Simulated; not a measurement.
# C6H5F (fluorobenzene): SVWN5/6-31G(d) (spherical functions)

Aim: the vertical singlet–triplet gap of C6H5F (fluorobenzene) at SVWN5/6-31G* (spherical functions), from 2 runs. 

The results are computed with an electronic-structure code.

38 further runs of the same task are left out: 38 set aside as unsound or not needed. Runs told in other sessions of the task aren't counted.

**1. The structure to begin with**

The species is C6H5F (12 atoms), meant as a singlet with charge 0. SMILES: `Fc1ccccc1`. The coordinates come from a PBE0-D4/def2-TZVP relaxation.

Bond lengths: F1–C2 1.340 Å, C2–C3 1.381 Å, C3–C4 1.387 Å, C4–C5 1.387 Å, C5–C6 1.387 Å, C2–C7 1.381 Å, C6–C7 1.387 Å, C3–H8 1.083 Å, C4–H9 1.084 Å, C5–H10 1.083 Å, C6–H11 1.084 Å, C7–H12 1.083 Å. Some angles: F1–C2–C3 118.9°, F1–C2–C7 118.9°, C3–C2–C7 122.3°, C2–C3–C4 118.5°, C3–C4–C5 120.5°, C4–C5–C6 119.8°, C5–C6–C7 120.5°, C2–C7–C6 118.5°, C2–C3–H8 119.6°, C4–C3–H8 121.9°.

**2. The energy at SVWN5/6-31G(d) (spherical functions)**

Input file input.yaml:

```yaml
crystal:
  periodic: [false, false, false]
  atoms:
    - {symbol: F, position_ang: [0.373400, -2.651880, -0.049000]}
    - {symbol: C, position_ang: [0.186660, -1.325620, -0.024490]}
    - {symbol: C, position_ang: [-0.745470, -0.799820, 0.848530]}
    - {symbol: C, position_ang: [-0.932320, 0.574350, 0.867240]}
    - {symbol: C, position_ang: [-0.196600, 1.396240, 0.025800]}
    - {symbol: C, position_ang: [0.733120, 0.840420, -0.841100]}
    - {symbol: C, position_ang: [0.932970, -0.531670, -0.873120]}
    - {symbol: H, position_ang: [-1.307140, -1.462390, 1.495210]}
    - {symbol: H, position_ang: [-1.659890, 1.003340, 1.546360]}
    - {symbol: H, position_ang: [-0.347620, 2.468730, 0.045610]}
    - {symbol: H, position_ang: [1.310500, 1.477900, -1.500520]}
    - {symbol: H, position_ang: [1.652380, -0.989580, -1.540520]}
basis:
  gaussian:
    orbitals: 6-31G_st_-spherical.json
output:
  orbitals: {seedname: orbitals}
accuracy: high
hamiltonian:
  xc: {name: SVWN5}
```

The basis set 6-31G* is read from a file made from the Basis Set Exchange's data (not shown).

Started as:

```bash
$ dft run input.yaml --threads 1 --pin off --max-ram 3480MiB --events-out events.jsonl --progress --plain --runs-dir runs
```

What it wrote:

```text
Warning: RAYON_NUM_THREADS=1 ignored (pool sized by the plan → 1); use --threads N
Functional definition: SVWN5
  name "SVWN5"
  exchange = slater_x
  correlation = vwn5_c
2657 factors; integrals over basis functions are off by at most 3.4e-9 eV
mean field evaluation 1: about -8934.7775 eV, gradient 6.0e1 eV
mean field evaluation 2: about -8924.6486 eV, gradient 8.8e1 eV
mean field evaluation 4: about -8944.2987 eV, gradient 7.4e0 eV
mean field evaluation 8: about -8944.4269 eV, gradient 1.7e-1 eV
mean field evaluation 16: about -8944.4269 eV, gradient 1.5e-5 eV
mean field -8944.42694613 eV, -328.7016275198 hartree, gradient 1.4e-8 eV, S^2 0.000000; 0 other end points of the search recorded, 0 dependent functions left out
reference -8944.42694838 eV, -328.7016276027 hartree; 25, 25 occupied and 83, 83 virtual orbitals, 2657 factors
Total energy: -8944.42694838 eV, -328.7016276027 hartree
```

It took 4.5 s on 1 thread of Intel Xeon 6975P-C (Granite Rapids), shared host; peak memory 0.35 GiB.

**3. The triplet**

Input file job.yaml:

```yaml
crystal:
  periodic: [false, false, false]
  atoms:
    - {symbol: F, position_ang: [0.373400, -2.651880, -0.049000]}
    - {symbol: C, position_ang: [0.186660, -1.325620, -0.024490]}
    - {symbol: C, position_ang: [-0.745470, -0.799820, 0.848530]}
    - {symbol: C, position_ang: [-0.932320, 0.574350, 0.867240]}
    - {symbol: C, position_ang: [-0.196600, 1.396240, 0.025800]}
    - {symbol: C, position_ang: [0.733120, 0.840420, -0.841100]}
    - {symbol: C, position_ang: [0.932970, -0.531670, -0.873120]}
    - {symbol: H, position_ang: [-1.307140, -1.462390, 1.495210]}
    - {symbol: H, position_ang: [-1.659890, 1.003340, 1.546360]}
    - {symbol: H, position_ang: [-0.347620, 2.468730, 0.045610]}
    - {symbol: H, position_ang: [1.310500, 1.477900, -1.500520]}
    - {symbol: H, position_ang: [1.652380, -0.989580, -1.540520]}
basis:
  gaussian: {orbitals: 6-31G_st_-spherical.json}
output: {orbitals: {seedname: orbitals}}
hamiltonian: {xc: {name: SVWN5}}
magnetization: {spin_polarized: true, initial_magnetization: 2}
accuracy: high
```

The basis set 6-31G* is read from a file made from the Basis Set Exchange's data (not shown).

Started as:

```bash
$ dft run job.yaml --threads 1 --pin off --max-ram 3480MiB --events-out events.jsonl --progress --plain --runs-dir runs
```

What it wrote:

```text
Warning: RAYON_NUM_THREADS=1 ignored (pool sized by the plan → 1); use --threads N
[... 4 set-up lines as earlier in the session ...]
2657 factors; integrals over basis functions are off by at most 3.4e-9 eV
mean field evaluation 1: about -8927.0350 eV, gradient 4.9e1 eV
mean field evaluation 2: about -8886.7460 eV, gradient 1.0e2 eV
mean field evaluation 4: about -8935.8223 eV, gradient 2.5e1 eV
mean field evaluation 8: about -8939.5147 eV, gradient 5.8e0 eV
mean field evaluation 16: about -8939.7740 eV, gradient 4.1e-1 eV
mean field evaluation 32: about -8939.7369 eV, gradient 2.1e-1 eV
mean field evaluation 64: about -8939.7658 eV, gradient 5.1e-1 eV
mean field evaluation 96: about -8939.4730 eV, gradient 7.7e0 eV
mean field -8939.79609419 eV, -328.5314468500 hartree, gradient 2.9e-8 eV, S^2 2.008588; 16 other end points of the search recorded, 0 dependent functions left out
reference -8939.79609645 eV, -328.5314469333 hartree; 26, 24 occupied and 82, 84 virtual orbitals, 2657 factors
Total energy: -8939.79609645 eV, -328.5314469333 hartree
```

Run time: 16 s. Hardware: 1 thread of Intel Xeon 6975P-C (Granite Rapids), shared host; peak memory 0.42 GiB.

**4. Results**

At SVWN5/6-31G* (spherical functions):

```
                                        quantity          value
                           singlet: total energy  -328.70163 Eh
                            singlet: HOMO energy       -5.94 eV
                            singlet: LUMO energy       -1.11 eV
                          singlet: HOMO–LUMO gap        4.82 eV
                           triplet: total energy  -328.53145 Eh
     triplet: HOMO energy (highest over α and β)       -1.43 eV
                                   triplet: ⟨S²⟩          2.009
vertical energy of the triplet above the singlet       4.631 eV
```

**Reading.** At this shape the triplet lies 4.63 eV (447 kJ/mol) above the singlet.
